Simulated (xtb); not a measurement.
# C2H7OSi− (SMILES C[Si-](C)O): GFN1-xTB

What is the vertical singlet–triplet gap of C2H7OSi− at GFN1-xTB? 

Program for the calculation: xtb 6.7.1.

3 further runs of the same task are left out: 3 set aside as unsound or not needed.

## Step 1: The molecule

The species is C2H7OSi− (11 atoms), meant as a singlet with charge -1. SMILES: `C[Si-](C)O`. The coordinates come from a GFN2-xTB relaxation. This is one conformer, not always the lowest.

Bond lengths: C1–Si2 1.942 Å, Si2–C3 1.941 Å, Si2–O4 1.701 Å, C1–H5 1.094 Å, C1–H6 1.101 Å, C1–H7 1.093 Å, C3–H8 1.102 Å, C3–H9 1.094 Å, C3–H10 1.094 Å, O4–H11 0.963 Å. Some angles: C1–Si2–C3 97.3°, C1–Si2–O4 102.2°, C3–Si2–O4 102.3°, Si2–C1–H5 110.8°, Si2–C1–H6 114.9°, Si2–C1–H7 110.3°, Si2–C3–H8 115.0°, Si2–C3–H9 110.8°, Si2–C3–H10 110.2°, Si2–O4–H11 115.2°.

## Step 2: Energy and gradient at GFN1-xTB

in.coord

```
$coord angs
    -0.9107900     1.0758900    -0.5604700  C
     0.4852300    -0.2133000    -0.9593400  Si
     1.2208800    -0.3415100     0.8327900  C
    -0.3919200    -1.6641300    -1.0941800  O
    -1.5625900     1.2237900    -1.4265300  H
    -1.5619300     0.8084000     0.2865500  H
    -0.4715600     2.0501000    -0.3292200  H
     0.4852800    -0.5606800     1.6228700  H
     1.9843300    -1.1231800     0.8840800  H
     1.7136800     0.5954100     1.1070600  H
    -0.9906100    -1.8507900    -0.3636100  H
$end
```

The run is started by

```
xtb --chrg -1 --json --grad --gfn1 -- in.coord > run.log 2> xtb.err
```

What it wrote:

```text
* xtb version 6.7.1
[...]
[WARNING] Please study the warnings concerning your input carefully
-1- prog_main_parseArguments: The use of '--gfn1' is discouraged, please use '--gfn 1' next time
########################################################################
[...]
          :  # basis functions                  36          :
[...]
          :  # electrons                        26          :
[...]
          :  Hamiltonian                  GFN1-xTB          :
[...]
          :  net charge                         -1          :
          :  unpaired electrons                  0          :
[...]
   *** convergence criteria satisfied after 11 iterations ***
[...]
         ::                     SUMMARY                     ::
         :::::::::::::::::::::::::::::::::::::::::::::::::::::
         :: total energy             -14.769189549123 Eh    ::
         :: gradient norm              0.025195238713 Eh/a0 ::
         :: HOMO-LUMO gap              4.738576063986 eV    ::
         ::.................................................::
         :: SCC energy               -14.905928991444 Eh    ::
         :: -> electrostatic           0.140755678737 Eh    ::
         :: repulsion energy           0.140145514462 Eh    ::
         :: dispersion energy         -0.003406072142 Eh    ::
         :: halogen bond corr.         0.000000000000 Eh    ::
         :: add. restraining           0.000000000000 Eh    ::
         :: total charge              -1.000000000000 e     ::
         :::::::::::::::::::::::::::::::::::::::::::::::::::::
[...]
        13        2.0000           -0.1506589              -4.0996 (HOMO)
        14                          0.0234806               0.6389 (LUMO)
[...]
     #   Z sym  total        # sym  WBO       # sym  WBO       # sym  WBO
 ---------------------------------------------------------------------------
     1   6 C    3.927 --     2 Si   1.007     7 H    0.965     5 H    0.964
                             6 H    0.959
     2  14 Si   3.542 --     4 O    1.256     3 C    1.007     1 C    1.007
     3   6 C    3.927 --     2 Si   1.007    10 H    0.965     9 H    0.964
                             8 H    0.959
     4   8 O    2.169 --     2 Si   1.256    11 H    0.866
     5   1 H    1.024 --     1 C    0.964
     6   1 H    1.007 --     1 C    0.959
     7   1 H    1.018 --     1 C    0.965
     8   1 H    1.007 --     3 C    0.959
     9   1 H    1.024 --     3 C    0.964
    10   1 H    1.017 --     3 C    0.965
    11   1 H    0.920 --     4 O    0.866
[...]
          | TOTAL ENERGY              -14.769189549123 Eh   |
          | GRADIENT NORM               0.025195238713 Eh/α |
          | HOMO-LUMO GAP               4.738576063986 eV   |
           -------------------------------------------------
[...]
```

Standard error:

```text
normal termination of xtb
```

Wall time 0.054 s (1 thread of Intel Xeon 6975P-C (Granite Rapids), shared host).

## Step 3: The triplet

coord

```
$coord
     -1.721143657048      2.033137440224     -1.059134801069  c
      0.916951807452     -0.403078582383     -1.812889860398  si
      2.307128831033     -0.645360368821      1.573745019327  c
     -0.740621462763     -3.144749935773     -2.067700531043  o
     -2.952867145079      2.312627934056     -2.695751008562  h
     -2.951619925837      1.527654599147      0.541501021012  h
     -0.891119251329      3.874127528095     -0.622135634749  h
      0.917046293758     -1.059531643555      3.066779835871  h
      3.749840240879     -2.122502588657      1.670669072259  h
      3.238385865249      1.125161831863      2.092040203528  h
     -1.871981596316     -3.497486214196     -0.687123316175  h
$end
```

The run is started by

```
xtb coord --json --grad -c -1 --uhf 2 --gfn 1 -P 1 > coord.out 2> xtb.err
```

What it wrote:

```text
* xtb version 6.7.1
[...]
          :  # basis functions                  36          :
[...]
          :  # electrons                        26          :
[...]
          :  Hamiltonian                  GFN1-xTB          :
[...]
          :  net charge                         -1          :
          :  unpaired electrons                  2          :
[...]
   *** convergence criteria satisfied after 11 iterations ***
[...]
         ::                     SUMMARY                     ::
         :::::::::::::::::::::::::::::::::::::::::::::::::::::
         :: total energy             -14.597206658071 Eh    ::
         :: gradient norm              0.056457234680 Eh/a0 ::
         :: HOMO-LUMO gap              0.034101648873 eV    ::
         ::.................................................::
         :: SCC energy               -14.733946100388 Eh    ::
         :: -> electrostatic           0.151768447528 Eh    ::
         :: repulsion energy           0.140145514459 Eh    ::
         :: dispersion energy         -0.003406072142 Eh    ::
         :: halogen bond corr.         0.000000000000 Eh    ::
         :: add. restraining           0.000000000000 Eh    ::
         :: total charge              -1.000000000000 e     ::
         :::::::::::::::::::::::::::::::::::::::::::::::::::::
[...]
        14        0.6592            0.0406093               1.1050 (HOMO)
        15        0.3408            0.0418625               1.1391 (LUMO)
[...]
     #   Z sym  total        # sym  WBO       # sym  WBO       # sym  WBO
 ---------------------------------------------------------------------------
     1   6 c    3.898 --     7 h    0.965     5 h    0.964     2 si   0.952
                             6 h    0.951
     2  14 si   3.531 --     4 o    1.198     1 c    0.952     3 c    0.952
     3   6 c    3.898 --    10 h    0.965     9 h    0.964     2 si   0.952
                             8 h    0.951
     4   8 o    2.098 --     2 si   1.198    11 h    0.855
     5   1 h    1.087 --     1 c    0.964
     6   1 h    1.009 --     1 c    0.951
     7   1 h    1.058 --     1 c    0.965
     8   1 h    1.008 --     3 c    0.951
     9   1 h    1.087 --     3 c    0.964
    10   1 h    1.058 --     3 c    0.965
    11   1 h    0.920 --     4 o    0.855
[...]
          | TOTAL ENERGY              -14.597206658071 Eh   |
          | GRADIENT NORM               0.056457234680 Eh/α |
          | HOMO-LUMO GAP               0.034101648873 eV   |
           -------------------------------------------------
[...]
```

Standard error:

```text
normal termination of xtb
```

It took 0.033 s on 1 thread of Intel Xeon 6975P-C (Granite Rapids), shared host.

## Step 4: Results

At GFN1-xTB:

| quantity | value |
| --- | --- |
| singlet: total energy | -14.76919 Eh |
| singlet: HOMO energy | -4.10 eV |
| singlet: LUMO energy | 0.64 eV |
| singlet: HOMO–LUMO gap | 4.74 eV |
| singlet: dispersion energy | -8.94 kJ/mol |
| singlet: largest force on an atom | 0.932 eV/Å |
| triplet: total energy | -14.59721 Eh |
| triplet: HOMO energy (partly filled) | 1.10 eV |
| triplet: LUMO energy | 1.14 eV |
| triplet: dispersion energy | -8.94 kJ/mol |
| triplet: largest force on an atom | 2.101 eV/Å |
| vertical energy of the triplet above the singlet | 4.680 eV |

**Reading.** The method runs without spin polarisation, so open shells lack the exchange term that lowers high spin: such gaps come out too high and can have the wrong sign. The largest force (singlet) is 0.93 eV/Å: the shape isn't a stationary point for this species at this level. At this shape the triplet lies 4.68 eV (108 kcal/mol) above the singlet. For an anion a state so high probably lies above electron detachment. The HOMO (triplet) lies at positive energy, 1.10 eV: the electron is unbound at this level or held by a compact basis; values depend on the basis.
